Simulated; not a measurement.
# CsRh2: from a guess to a relaxed structure, part 3 of 3

Where does this trial cell of CsRh2 go when cell and atoms are let free?

DFT PBE, scalar-relativistic, plane waves, PAW. The steps go on from the part before.

**4. Spin check on a coarse mesh**

Contents of input.yaml:

```yaml
crystal:
  lattice:
    - [2.3407072353, -6.3090141521, 0.0]
    - [2.3407072353, 6.3090141521, 0.0]
    - [0.0, 0.0, 3.0604998546]
  atoms:
    - { symbol: Cs, position: [0.5, 0.5, 0.0] }
    - { symbol: Rh, position: [0.0, 0.5, 0.0], spin: 1.0 }
    - { symbol: Rh, position: [0.5, 0.0, 0.0], spin: 1.0 }
basis:
  ecutwfc: 420
kpoints:
  mp_grid: { grid: [4, 4, 6] }
hamiltonian:
  xc: pbe
scf:
  occupations: { method: gaussian, width: 0.1 }
  lower_state_search: "off"
output:
  forces: true
  stress: true
  eigenvalues: true
  populations: true
magnetization:
  spin_polarized: true
```

Launch:

```console
$ dft run input.yaml --threads 1 --pin off --max-ram 2560MiB --backend cpu --events-out ev --progress --plain --runs-dir out
```

The log of the run (excerpt; [...] marks lines left out):

```text
[...]
SCF converged after 23 iterations
Magnetization: 0.0734 μB (21.5367 up, 21.4633 down)
Absolute magnetization: 0.0801 μB (∫|ρ↑−ρ↓|, with the PAW one-centre terms)
Spin contamination: 0.0002 ħ² per cell (⟨S²⟩ above its minimum at these occupations)
Per-site moments (μB) at R_I (Å): [(-0.00019508511998260036, 1.2624561900225002), (0.033818035890590625, 0.9655417345612499), (0.03381803589059074, 0.9655417345612499)]
[...]
        0.293518       0.000000       0.000000
        0.000000       0.324951       0.000000
        0.000000       0.000000       0.338211
  P = ⅓ Tr σ = 0.3189 GPa (3.189 kbar)
--- Band table (eV; the first three rows and the last of 56) ---
[... band rows left out ...]
[...]
--- Löwdin populations: 3 sites ---
  site symbol       q [e]    m [muB]
     0     Cs      8.2550    -0.0010
     1     Rh     17.2159     0.0380
     2     Rh     17.2159     0.0380
  spilling = 0.007281 (of n_electrons = 43.000000)
```

Run time: 18 s. Hardware: 1 thread of Intel Xeon Platinum 8375C at 2.90GHz (Ice Lake), shared host; peak memory 0.45 GiB.

Site by site:

```csv
atom,Löwdin electrons
Cs1,8.25
Rh2,17.22
Rh3,17.22
```

The Löwdin counts miss 0.31 of the 43 electrons, which the atomic orbitals do not span, so they are no charges.

The same cell is solved with trial moments on Rh. The largest site moment that stays is 0.03 μB and the cell's total 0.07 μB. The workflow keeps spin only above 0.25 μB on a site, so the next run goes without spin.

**5. Relaxation on the finer mesh**

The end of the coarse run is made exact in the group found at a tolerance of 0.06 Å and reduced to its primitive cell.

Contents of input.yaml:

```yaml
crystal:
  lattice:
    - [2.3407072353, -6.3090141521, 0.0]
    - [2.3407072353, 6.3090141521, 0.0]
    - [0.0, 0.0, 3.0604998546]
  atoms:
    - { symbol: Cs, position: [0.5, 0.5, 0.0] }
    - { symbol: Rh, position: [0.0, 0.5, 0.0] }
    - { symbol: Rh, position: [0.5, 0.0, 0.0] }
basis:
  ecutwfc: 420
kpoints:
  mp_grid: { grid: [10, 10, 16] }
hamiltonian:
  xc: pbe
scf:
  occupations: { method: gaussian, width: 0.1 }
output:
  forces: true
  stress: true
  eigenvalues: true
  write_density: true
  write_potential: true
  elf: true
  volumetric_format: npy
relax:
  adjacent_minimum: "off"
  f_tol: 0.01
  max_steps: 80
  cell: { stress_tol: 0.05 }
```

Launch:

```console
$ dft run input.yaml --threads 1 --pin off --max-ram 2560MiB --backend cpu --events-out ev --progress --plain --runs-dir out
```

The log of the run (excerpt; [...] marks lines left out):

```text
Warning: RAYON_NUM_THREADS=1 ignored (pool sized by the plan → 1); use --threads N
[...]
[... 4 set-up lines as earlier in the session ...]
[...]
Crystal: 3 atoms, lattice volume = 90.392 Å³
[...]
  F+E_penalty+E_count = -18473.31964970 eV   max|allowed force component| = 5.049e-29 eV/Å   (the final SCF, on the basis selected at the relaxed cell)
  cell:  # Å, volume = 90.8410 Å³
    - [2.3423190718556466, -6.290742657593435, 0.0]
    - [2.3423190718556466, 6.290742657593435, 0.0]
    - [0.0, 0.0, 3.0825057777999363]
  atoms:
    - { symbol: Cs, position: [0.5, 0.5, 0.0] }
    - { symbol: Rh, position: [2.7755575615628914e-17, 0.5, 0.0] }
    - { symbol: Rh, position: [0.5, 2.7755575615628914e-17, 0.0] }
```

It took 2.2 min on 1 thread of Intel Xeon Platinum 8375C at 2.90GHz (Ice Lake), shared host; peak memory 0.78 GiB.

The steps of the relaxation:

| step | energy from step 1 (eV/cell) | largest force component (eV/Å) | pressure (GPa) | volume (Å³) |
| --- | --- | --- | --- | --- |
| 1 | 0.0000 | 0.0000 | 0.27 | 90.39 |
| 2 | -0.0011 | 0.0000 | -0.20 | 91.25 |
| 3 | -0.0017 | 0.0000 | -0.02 | 90.84 |
| 4 | -0.0018 | 0.0000 | -0.02 | 90.84 |

Step 1 is the start. Step 4 repeats the geometry before it on a plane-wave basis chosen anew for that cell, so its energy need not be comparable with the rows above.

Lengths and angles in the start's conventional setting:

|  | before | after | change |
| --- | --- | --- | --- |
| a (Å) | 4.681 | 4.685 | +0.1 % |
| b (Å) | 12.618 | 12.581 | -0.3 % |
| c (Å) | 3.060 | 3.083 | +0.7 % |
| volume (Å³/atom) | 30.13 | 30.28 | +0.5 % |
| shortest distance (Å) | 2.341 | 2.342 | +0.1 % |
| space group (0.01 Å) | Cmmm | Cmmm | same |

The run keeps the 8 symmetry operations of the start, so it could not have lowered the symmetry.

The maps below are laid out on this run's own conventional cell (a, b, c = 4.685, 12.581, 3.083 Å).

Density in a lattice plane of the grid's cell (edges 4.68 and 12.58 Å, at 0.000 of the third edge), which holds Cs and Rh.

Ten even steps from '0' (-0.06 e/Å³) to '9' (15.19 e/Å³):
```
00000000
00000000
00000000
00300030
03930393
00300030
00000000
00000000
00000000
00000000
00000000
00000000
00000000
00300030
03930393
00300030
00000000
00000000
00000000
00000000
```
Columns run along the first of these edges and rows up along the second, over one cell in 8 and 20 even steps from the bottom left corner. Atoms in the plane (fractional): Cs at (0.00, 0.50), Cs at (0.50, 0.00), Rh at (0.25, 0.25), Rh at (0.75, 0.75), Rh at (0.25, 0.75), Rh at (0.75, 0.25).

ELF in the same plane.

Ten even steps from ' ' (0.00) to '@' (0.87):
```
    ##@@%%@@##  
......==**==....
::::--::..::--::
--==##==--==##==
::##%%##::##%%##
--==##==--==##==
..::--::::::--::
**==..........==
%%@@##      ##@@
  ##@@..  ..@@##
%%@@##      ##@@
**==..........==
..::--::::::--::
--==##==--==##==
::##%%##::##%%##
--==##==--==##==
::::--::..::--::
......==**==....
    ##@@%%@@##  
  ..@@##  ##@@..
```
Columns run along the first of these edges and rows up along the second, over one cell in 8 and 20 even steps from the bottom left corner. Atoms in the plane (fractional): Cs at (0.00, 0.50), Cs at (0.50, 0.00), Rh at (0.25, 0.25), Rh at (0.75, 0.75), Rh at (0.25, 0.75), Rh at (0.75, 0.25).

Both are smooth fields of the valence electrons: close to the nuclei they are not physical.

**6. Variant: xc r2scan, ecutwfc left out**

Contents of input.yaml:

```yaml
crystal:
  lattice:
    - [2.3423190719, -6.2907426576, 0.0]
    - [2.3423190719, 6.2907426576, 0.0]
    - [0.0, 0.0, 3.0825057778]
  atoms:
    - { symbol: Cs, position: [0.5, 0.5, 0.0] }
    - { symbol: Rh, position: [0.0, 0.5, 0.0] }
    - { symbol: Rh, position: [0.5, 0.0, 0.0] }
kpoints:
  mp_grid: { grid: [10, 10, 16] }
hamiltonian:
  xc: r2scan
scf:
  occupations: { method: gaussian, width: 0.1 }
output:
  forces: true
  eigenvalues: true
  stress: true
```

Launch:

```console
$ dft run input.yaml --threads 1 --pin off --max-ram 2560MiB --backend cpu --events-out ev --progress --plain --runs-dir out
```

The log of the run (excerpt; [...] marks lines left out):

```text
Warning: RAYON_NUM_THREADS=1 ignored (pool sized by the plan → 1); use --threads N
[...]
[... 1 set-up line as earlier in the session ...]
Pseudopotential: Cs, paw, valence charge 9, recommended cutoff 500 eV (meta_gga), Cs.paw
Pseudopotential: Rh, paw, valence charge 17, recommended cutoff 500 eV (meta_gga), Rh.paw
Functional definition: r2SCAN
[...]
Crystal: 3 atoms, lattice volume = 90.841 Å³
[...]
Fermi energy:    9.322881 eV
[...]
--- Forces (eV/Å), atoms counted from 1 ---
  atom   1  Cs    -0.00000000    -0.00000000     0.00000000
  atom   2  Rh    -0.00000000     0.00000000     0.00000000
  atom   3  Rh     0.00000000     0.00000000     0.00000000
[...]
--- Stress (GPa, compression-positive) ---
       -3.386678      -0.000000       0.000000
       -0.000000      -0.765319       0.000000
        0.000000       0.000000      -0.769289
  P = ⅓ Tr σ = -1.6404 GPa (-16.404 kbar)
--- Band table (eV; the first three rows and the last of 279) ---
[... band rows left out ...]
[...]
```

It took 76 s on 1 thread of Intel Xeon Platinum 8375C at 2.90GHz (Ice Lake), shared host; peak memory 1.1 GiB.

```csv
run,ending,energy change,pressure (GPa),gap (eV),force (eV/Å),cycles,time
step 5,converged,-,0.0,0.00,0.00,-,2.2 min
variant,converged,not comparable,-1.6,0.00,0.00,7,76 s
```

Total energies don't compare across a change of functional; the pressure goes from 0.0 to -1.6 GPa. The cutoff changed too.

**7. Results**

What follows sums up all 3 parts. Changes of volume or cell count from the first structure of part 1.

| quantity | value |
| --- | --- |
| symmetry at the end (tolerance 0.05 Å) | space group Cmmm (No. 65) |
| conventional cell | a = 4.685 Å, b = 12.581 Å, c = 3.083 Å, α = 90.00°, β = 90.00°, γ = 90.00° |
| volume | 30.28 Å³/atom |
| energy over the elements | +1.08 eV/atom |
| gap on the mesh | none (metal) |

The space group Cmmm (No. 65) is kept, and the volume per atom grows by 10.3 % from the first guess. With a positive formation energy it can't be a ground state. No finished test with a distortion of lower symmetry is shown, so the end may be a saddle point. Other magnetic orders were not searched.
